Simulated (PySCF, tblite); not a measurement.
# C₈H₉Al: geometry, infrared bands and NMR shifts

Wanted: the infrared bands and NMR shifts of C₈H₉Al (`C=CCC#[C][AlH][C]#CC`), by calculation.

The runs use tblite 0.8.0 and PySCF 2.14.0, with density-fitted response routines of our own; the level of theory stands in each step. All values are computed, except where a source is named. Atoms are numbered from 0 throughout.

## (1) Starting geometry

18 atoms, charge 0, multiplicity 1; geometry from: force field or distance geometry start.

Bonds of the start (Å): C0–C1 1.32, C1–C2 1.52, C2–C3 1.45, C3–C4 1.22, C4–Al5 1.95, Al5–C6 1.97, C6–C7 1.21, C7–C8 1.47, C0–H9 1.11, C0–H10 1.07, C1–H11 1.10, C2–H12 1.08, C2–H13 1.11, Al5–H14 1.61, C8–H15 1.13, C8–H16 1.10, C8–H17 1.13.

## (2) Geometry optimisation with GFN2-xTB

Job settings and geometry (Å):

```
{"job": {"kind": "relax", "xc": "GFN2-xTB", "basis": "xTB"}, "charge": 0, "multiplicity": 1}
C     -4.319800     0.588700    -1.871700
C     -3.528700     1.209600    -1.019500
C     -2.081800     1.421400    -1.417900
C     -1.206300     0.748300    -0.474800
C     -0.469300     0.171600     0.308900
Al     0.701800    -0.771800     1.555900
C      2.566800    -0.997100     0.963300
C      3.721000    -1.129500     0.618600
C      5.114600    -1.275200     0.184900
H     -5.364900     0.445100    -1.540700
H     -3.950100     0.271900    -2.820900
H     -3.873400     1.542600    -0.031000
H     -1.976700     1.024000    -2.418900
H     -1.835400     2.505700    -1.409300
H      0.055600    -1.792200     2.627800
H      5.792400    -1.232700     1.091400
H      5.371500    -0.477800    -0.525300
H      5.274000    -2.246200    -0.361900
```

Launch:

```bash
$ OMP_NUM_THREADS=1 python probes_run.py task.json out
```

This one command runs all jobs of the session in turn.

Standard output:

```text
step      E/eV     max force
  0    -615.10372    1.726
  1    -615.21187    1.899
  2    -615.28148    1.506
  3    -615.36119    0.727
  4    -615.41104    0.710
  5    -615.42856    0.860
  6    -615.44135    0.590
  7    -615.44887    0.496
  8    -615.45276    0.164
  9    -615.45766    0.241
 10    -615.46146    0.285
 11    -615.46501    0.188
 12    -615.46732    0.105
 13    -615.46898    0.099
 14    -615.47023    0.110
 15    -615.47133    0.117
 16    -615.47223    0.094
 17    -615.47301    0.083
 18    -615.47377    0.084
 19    -615.47452    0.091
 20    -615.47510    0.080
 21    -615.47543    0.042
 22    -615.47561    0.032
 23    -615.47576    0.042
 24    -615.47595    0.054
 25    -615.47618    0.053
 26    -615.47642    0.040
 27    -615.47667    0.042
 28    -615.47696    0.061
 29    -615.47735    0.083
 30    -615.47780    0.080
 31    -615.47820    0.052
 32    -615.47852    0.039
 33    -615.47883    0.060
 34    -615.47919    0.082
 35    -615.47958    0.081
 36    -615.47996    0.054
 37    -615.48028    0.039
 38    -615.48060    0.053
 39    -615.48098    0.082
 40    -615.48138    0.085
 41    -615.48165    0.054
 42    -615.48178    0.019
 43    -615.48184    0.020
 44    -615.48190    0.025
 45    -615.48196    0.030
 46    -615.48203    0.027
 47    -615.48210    0.024
 48    -615.48216    0.025
 49    -615.48222    0.025
 50    -615.48226    0.020
 51    -615.48231    0.018
 52    -615.48235    0.018
 53    -615.48240    0.020
 54    -615.48245    0.024
 55    -615.48252    0.028
 56    -615.48264    0.033
 57    -615.48283    0.040
 58    -615.48308    0.040
 59    -615.48332    0.032
 60    -615.48351    0.030
 61    -615.48367    0.034
 62    -615.48384    0.041
 63    -615.48403    0.038
 64    -615.48417    0.026
 65    -615.48427    0.027
 66    -615.48436    0.026
 67    -615.48449    0.033
 68    -615.48464    0.031
 69    -615.48478    0.024
 70    -615.48487    0.024
 71    -615.48497    0.031
 72    -615.48510    0.035
 73    -615.48530    0.033
 74    -615.48550    0.034
 75    -615.48568    0.034
 76    -615.48584    0.033
 77    -615.48602    0.047
 78    -615.48619    0.026
 79    -615.48641    0.037
 80    -615.48671    0.046
 81    -615.48700    0.048
 82    -615.48733    0.049
 83    -615.48767    0.047
 84    -615.48797    0.050
 85    -615.48818    0.036
 86    -615.48834    0.030
 87    -615.48845    0.028
 88    -615.48853    0.022
 89    -615.48858    0.020
 90    -615.48864    0.014
 91    -615.48870    0.014
 92    -615.48874    0.014
 93    -615.48876    0.013
 94    -615.48878    0.011
 95    -615.48880    0.016
 96    -615.48884    0.020
 97    -615.48887    0.018
 98    -615.48891    0.017
 99    -615.48895    0.017
100    -615.48900    0.018
101    -615.48906    0.021
102    -615.48911    0.017
103    -615.48914    0.014
104    -615.48917    0.013
105    -615.48919    0.033
106    -615.48922    0.018
107    -615.48924    0.018
108    -615.48925    0.017
109    -615.48927    0.011
110    -615.48932    0.014
111    -615.48933    0.015
112    -615.48934    0.007
```

Along the way: (not every step is listed)

| step | energy from step 0 (eV) | largest force (eV/Å) |
| --- | --- | --- |
| 0 | 0.0000 | 1.7258 |
| 1 | -0.1082 | 1.8993 |
| 2 | -0.1778 | 1.5064 |
| 3 | -0.2575 | 0.7272 |
| 4 | -0.3073 | 0.7095 |
| 5 | -0.3248 | 0.8603 |
| 6 | -0.3376 | 0.5901 |
| 7 | -0.3452 | 0.4959 |
| 8 | -0.3490 | 0.1635 |
| 17 | -0.3693 | 0.0834 |
| 26 | -0.3727 | 0.0401 |
| 35 | -0.3759 | 0.0814 |
| 44 | -0.3782 | 0.0253 |
| 53 | -0.3787 | 0.0200 |
| 62 | -0.3801 | 0.0406 |
| 71 | -0.3813 | 0.0309 |
| 80 | -0.3830 | 0.0464 |
| 89 | -0.3849 | 0.0203 |
| 98 | -0.3852 | 0.0170 |
| 107 | -0.3855 | 0.0182 |
| 108 | -0.3855 | 0.0171 |
| 109 | -0.3856 | 0.0110 |
| 110 | -0.3856 | 0.0140 |
| 111 | -0.3856 | 0.0153 |
| 112 | -0.3856 | 0.0070 |

Distances of close pairs at the start and the end, largest changes first:

| bond | before (Å) | after (Å) | change (Å) |
| --- | --- | --- | --- |
| Al5–H14 | 1.615 | 1.545 | -0.070 |
| C8–H15 | 1.133 | 1.090 | -0.042 |
| C8–H17 | 1.126 | 1.090 | -0.035 |
| Al5–C6 | 1.970 | 1.939 | -0.031 |
| C0–H9 | 1.106 | 1.077 | -0.029 |
| C7–C8 | 1.467 | 1.447 | -0.019 |
| C1–H11 | 1.099 | 1.082 | -0.016 |
| C2–H13 | 1.112 | 1.097 | -0.015 |

The next job starts from the end point, and lists it.

## (3) Infrared spectrum with GFN2-xTB

Job settings and geometry (Å):

```
{"job": {"kind": "ir", "xc": "GFN2-xTB", "basis": "xTB"}, "charge": 0, "multiplicity": 1}
C     -4.534468     0.630845    -1.843234
C     -3.633466     1.120892    -1.014285
C     -2.232866     1.485229    -1.416066
C     -1.263474     0.772218    -0.601450
C     -0.468744     0.169441     0.095213
Al     0.820924    -0.765377     1.204355
C      2.707268    -1.024151     0.838178
C      3.890970    -1.196257     0.615454
C      5.298370    -1.400105     0.346263
H     -5.531183     0.382978    -1.520078
H     -4.316951     0.459668    -2.885549
H     -3.868215     1.280056     0.030109
H     -2.066604     1.250427    -2.471745
H     -2.080489     2.561925    -1.272552
H      0.284662    -1.362746     2.524779
H      5.866666    -1.365318     1.276169
H      5.667650    -0.621665    -0.322247
H      5.451190    -2.371741    -0.124489
```

Standard output:

```text
mode    cm-1     km/mol
  1      -2.5      0.11
  2      13.2      0.06
  3      26.3      0.69
  4      49.7      0.01
  5      84.3      0.32
  6     101.9      1.18
  7     105.3      0.25
  8     147.7      3.26
  9     243.3     23.50
 10     314.0      0.08
 11     320.4      0.19
 12     326.0      0.97
 13     372.6     26.78
 14     415.2      6.30
 15     454.5     20.57
 16     523.5    115.28
 17     534.0     11.53
 18     638.6    175.14
 19     678.6    520.77
 20     887.7     11.65
 21     901.4      2.53
 22     937.4     11.54
 23    1011.4      5.58
 24    1012.5      7.65
 25    1019.8     14.73
 26    1050.3      0.99
 27    1062.9     17.26
 28    1094.2      1.09
 29    1168.2      5.44
 30    1254.0      0.64
 31    1295.6      4.03
 32    1381.8      1.61
 33    1414.1      3.54
 34    1430.2      3.35
 35    1450.0      6.00
 36    1450.2      6.18
 37    1717.2     21.35
 38    1782.6    329.22
 39    2225.0    400.22
 40    2234.9    149.35
 41    2913.2     28.37
 42    2952.6     26.00
 43    2996.0     20.75
 44    2997.0     20.64
 45    3004.6     28.33
 46    3061.6     28.38
 47    3094.8     28.73
 48    3123.8     55.26
```

The strongest bands and the atoms that carry them (share of the mass-weighted mode):

| cm⁻¹ | km/mol | atoms |
| --- | --- | --- |
| 524 | 115.3 | H14 64 %, Al5 22 % |
| 639 | 175.1 | H14 33 %, C1 18 %, H9 13 % |
| 679 | 520.8 | H14 39 %, Al5 24 % |
| 1783 | 329.2 | H14 96 % |
| 2225 | 400.2 | C3 49 %, C4 39 % |
| 2235 | 149.3 | C7 49 %, C6 39 % |
| 3095 | 28.7 | H10 75 %, H9 20 % |
| 3124 | 55.3 | H9 72 %, H10 17 % |

## (4) NMR shieldings: PBE0/pcSseg-1

Settings changed since step 3:

```diff
@@ -1,2 +1,2 @@
-{"job": {"kind": "ir", "xc": "GFN2-xTB", "basis": "xTB"}, "charge": 0, "multiplicity": 1}
+{"job": {"kind": "nmr", "xc": "PBE0", "basis": "pcSseg-1"}, "charge": 0, "multiplicity": 1}
 C     -4.534468     0.630845    -1.843234
```

With the program's defaults for keys left out, this is: GIAO PBE0/pcSseg-1 NMR shielding, non-relativistic, gas phase.

Standard output:

```text
coarse grid: 15896 points
cycle   1  E = -551.8779068499  dE =  9.335e-01  |g| = 5.797e-01  |ddm| = 4.302e+00
cycle   2  E = -551.8498899336  dE =  2.802e-02  |g| = 6.628e-01  |ddm| = 1.668e+00
cycle   3  E = -551.9561165715  dE = -1.062e-01  |g| = 2.324e-01  |ddm| = 8.073e-01
cycle   4  E = -551.9700259376  dE = -1.391e-02  |g| = 4.108e-02  |ddm| = 1.905e-01
cycle   5  E = -551.9704668158  dE = -4.409e-04  |g| = 9.937e-03  |ddm| = 5.542e-02
cycle   6  E = -551.9704893691  dE = -2.255e-05  |g| = 3.391e-03  |ddm| = 1.086e-02
cycle   7  E = -551.9704916673  dE = -2.298e-06  |g| = 1.551e-03  |ddm| = 3.454e-03
final grid: 149904 points
cycle   8  E = -552.0267400022  dE = -3.145e-05  |g| = 7.850e-03  |ddm| = 5.858e-02
cycle   9  E = -552.0267279628  dE =  1.204e-05  |g| = 1.044e-02  |ddm| = 1.718e-02
cycle  10  E = -552.0267539035  dE = -2.594e-05  |g| = 3.303e-03  |ddm| = 9.285e-03
cycle  11  E = -552.0267566841  dE = -2.781e-06  |g| = 2.853e-04  |ddm| = 2.580e-03
cycle  12  E = -552.0267566921  dE = -7.947e-09  |g| = 2.045e-04  |ddm| = 3.289e-04
cycle  13  E = -552.0267567019  dE = -9.864e-09  |g| = 5.592e-05  |ddm| = 1.734e-04
cycle  14  E = -552.0267567026  dE = -6.739e-10  |g| = 2.476e-05  |ddm| = 6.016e-05
converged SCF energy = -552.0267567026

GIAO shielding tensors (ppm)
atom      isotropic    diamagn.    paramagn.     s11        s22        s33       span
  0 C       63.952     250.676    -186.724    -47.394     81.499    157.750    205.144
  1 C       43.909     255.221    -211.312    -77.318     55.616    153.428    230.747
  2 C      156.669     247.484     -90.814    143.081    155.021    171.906     28.825
  3 C       68.620     275.198    -206.578    -33.029    -30.232    269.122    302.150
  4 C       89.631     253.519    -163.888      3.767     11.038    254.087    250.320
  5 Al     380.094     801.711    -421.617    332.618    392.238    415.426     82.809
  6 C       92.053     253.057    -161.005      2.289     10.042    263.827    261.538
  7 C       69.262     276.512    -207.250    -31.723    -26.187    265.697    297.421
  8 C      180.323     251.704     -71.382    171.743    171.945    197.280     25.537
  9 H       26.382      26.125       0.258     23.589     25.412     30.145      6.555
 10 H       26.352      29.648      -3.296     23.037     25.780     30.241      7.204
 11 H       25.555      30.013      -4.458     23.152     24.924     28.588      5.436
 12 H       28.668      32.006      -3.337     24.574     28.528     32.903      8.329
 13 H       28.376      29.248      -0.871     23.895     27.749     33.484      9.588
 14 H       27.221      31.269      -4.048     23.558     26.094     32.010      8.452
 15 H       29.602      24.542       5.060     24.665     27.858     36.281     11.616
 16 H       29.597      30.157      -0.560     24.619     28.095     36.076     11.458
 17 H       29.599      27.211       2.388     24.792     27.873     36.133     11.341
```

It took 38 s on 1 thread of Intel Xeon 6975P-C, shared host; peak memory 0.91 GiB.

The references, computed at this level on geometries of the same kind, shield at (ppm): 1H TMS 31.72, 13C TMS 186.9, 27Al AlH4- 490.0. Their shielding less the atom's gives the shift. The references are single molecules in the gas phase. Shifts against hydride references such as AlH4− lie on their own scale. Atoms listed in one row are averaged.

| atoms | environment | σ (ppm) | δ (ppm) |
| --- | --- | --- | --- |
| C1 | alkene CH | 43.9 | 143.0 |
| C0 | terminal =CH2 carbon | 64.0 | 123.0 |
| C3 | alkyne carbon | 68.6 | 118.3 |
| C7 | alkyne carbon | 69.3 | 117.7 |
| C4 | alkyne carbon | 89.6 | 97.3 |
| C6 | alkyne carbon | 92.1 | 94.9 |
| C2 | allylic sp3 CH2 | 156.7 | 30.3 |
| C8 | propargylic methyl carbon | 180.3 | 6.6 |
| H11 | hydrogen on an alkene CH | 25.55 | 6.16 |
| H10 | hydrogen on a terminal =CH2 carbon | 26.35 | 5.36 |
| H9 | hydrogen on a terminal =CH2 carbon | 26.38 | 5.33 |
| H14 | hydrogen on an aluminium bonded to 2 C | 27.22 | 4.50 |
| H12, H13 | hydrogen on an allylic sp3 CH2 | 28.52 | 3.19 |
| H15, H16, H17 | hydrogen on a propargylic methyl carbon | 29.60 | 2.12 |
| Al5 | aluminium bonded to 2 C, H | 380.1 | 109.9 |

Charges from the same density, by scheme (e):

| atoms | Mulliken | IAO | Hirshfeld | ESP fit |
| --- | --- | --- | --- | --- |
| C0 | -0.15 | -0.32 | -0.10 | -0.52 |
| C1 | -0.23 | -0.12 | -0.03 | 0.00 |
| C2 | -0.14 | -0.28 | -0.05 | -0.20 |
| C3 | 0.16 | 0.01 | -0.03 | 0.26 |
| C4 | -0.54 | -0.42 | -0.25 | -0.80 |
| Al5 | 0.67 | 0.88 | 0.55 | 1.35 |
| C6 | -0.53 | -0.43 | -0.26 | -0.88 |
| C7 | 0.01 | 0.01 | -0.03 | 0.40 |
| C8 | -0.17 | -0.44 | -0.09 | -0.54 |

Mayer bond orders: C0–C1 1.99, C1–C2 1.04, C2–C3 1.05, C3–C4 2.29, C4–Al5 1.05, Al5–C6 1.06, C6–C7 2.31, C7–C8 1.17.

The fields below are evaluated on a grid from the run's orbitals.

Frontier orbitals at PBE0/pcSseg-1, with the share of their density that lies nearest to each atom:

| orbital | energy (eV) | lies on |
| --- | --- | --- |
| HOMO | -7.48 | C3, C4 about 30 % each; C0, C1 about 12 % each |
| LUMO | -1.59 | Al5 46 %; H14 12 %; 4 C atoms about 9 % each |

ELF in a plane through or near 10 of the atoms.

Ten even steps from ' ' (0.00) to '@' (1.00):
```
                                                        
                                                        
                                                        
                                                        
                                                        
        --##==                    %%@@::                
      ..@@@@@@                    @@@@**                
        %%@@@@  ..::      ..--::..@@@@--  ..::          
      ::++****==**++--    ==++****++====--**++..        
    ::@@@@--%%--%%****..::**##**..%%##++##%%++..        
    --@@@@**##..%%::%%::==%%..%%--======::**--..        
      @@@@..--####--@@::..@@--####..::%%##....          
        ..  ::++**%%++%%%%**##**==  ..@@%%              
              ----::::....::..::..    **++              
                    **@@@@##                            
                  ..@@@@@@@@..                          
                    %%@@@@@@..                          
                    ..####..                            
                                                        
                                                        
```
The map spans 17.7 Å across and 11.1 Å up, centred on the molecule. Atoms in the plane (x, y in Å): C1 (3.8, -0.2), C3 (1.4, 0.1), C4 (0.4, -0.5), Al5 (-1.3, -1.4), C6 (-3.1, -0.6), C7 (-4.2, -0.1), H12 (2.7, 1.7), H14 (-1.3, -2.9), H15 (-6.2, -0.1), H16 (-5.5, 1.5).

On the surface of density 0.002 e/bohr³ the electrostatic potential runs from -0.99 V near C6 to 2.62 V near Al5.

## (5) Summary of results

| quantity | value |
| --- | --- |
| strongest single infrared mode (GFN2-xTB) | 679 cm⁻¹, 521 km/mol |
| zero-point energy (GFN2-xTB) | 81.9 kcal/mol |
| 13C shifts against TMS (PBE0/pcSseg-1) | 143.0, 123.0, 118.3, 117.7, 97.3, 94.9, 30.3, 6.6 ppm |
| 1H shifts against TMS (PBE0/pcSseg-1) | 6.16, 5.36, 5.33, 4.50, 3.19, 2.12 ppm |
| 27Al shifts against AlH4- (PBE0/pcSseg-1) | 109.9 ppm |
| surface potential, least and greatest | -0.99 V and 2.62 V |

Relaxing lowered the energy by 0.386 eV in 112 steps; the bonded pair that moved most is Al5–H14, from 1.615 to 1.545 Å. The lowest mode is slightly imaginary (2i cm⁻¹), a soft motion within the noise of the Hessian, so the minimum is not strictly shown. The strongest single mode, at 679 cm⁻¹, is spread over many atoms; the largest shares are those of H14, Al5. Unscaled tight-binding wavenumbers are off by several per cent, some by more. Its intensities can rank the bands wrongly. The most deshielded carbon is C1 (alkene CH), at 143.0 ppm: an sp2 carbon of a C=C bond. H11 (hydrogen on an alkene CH) lies farthest downfield among hydrogen, at 6.16 ppm; attached to an sp2 carbon and in the plane of the double bond. At PBE0/pcSseg-1, counted by nearest atom on the grid, the HOMO lies on C3, C4 about 30 % each; C0, C1 about 12 % each, the LUMO on Al5 46 %; H14 12 %.
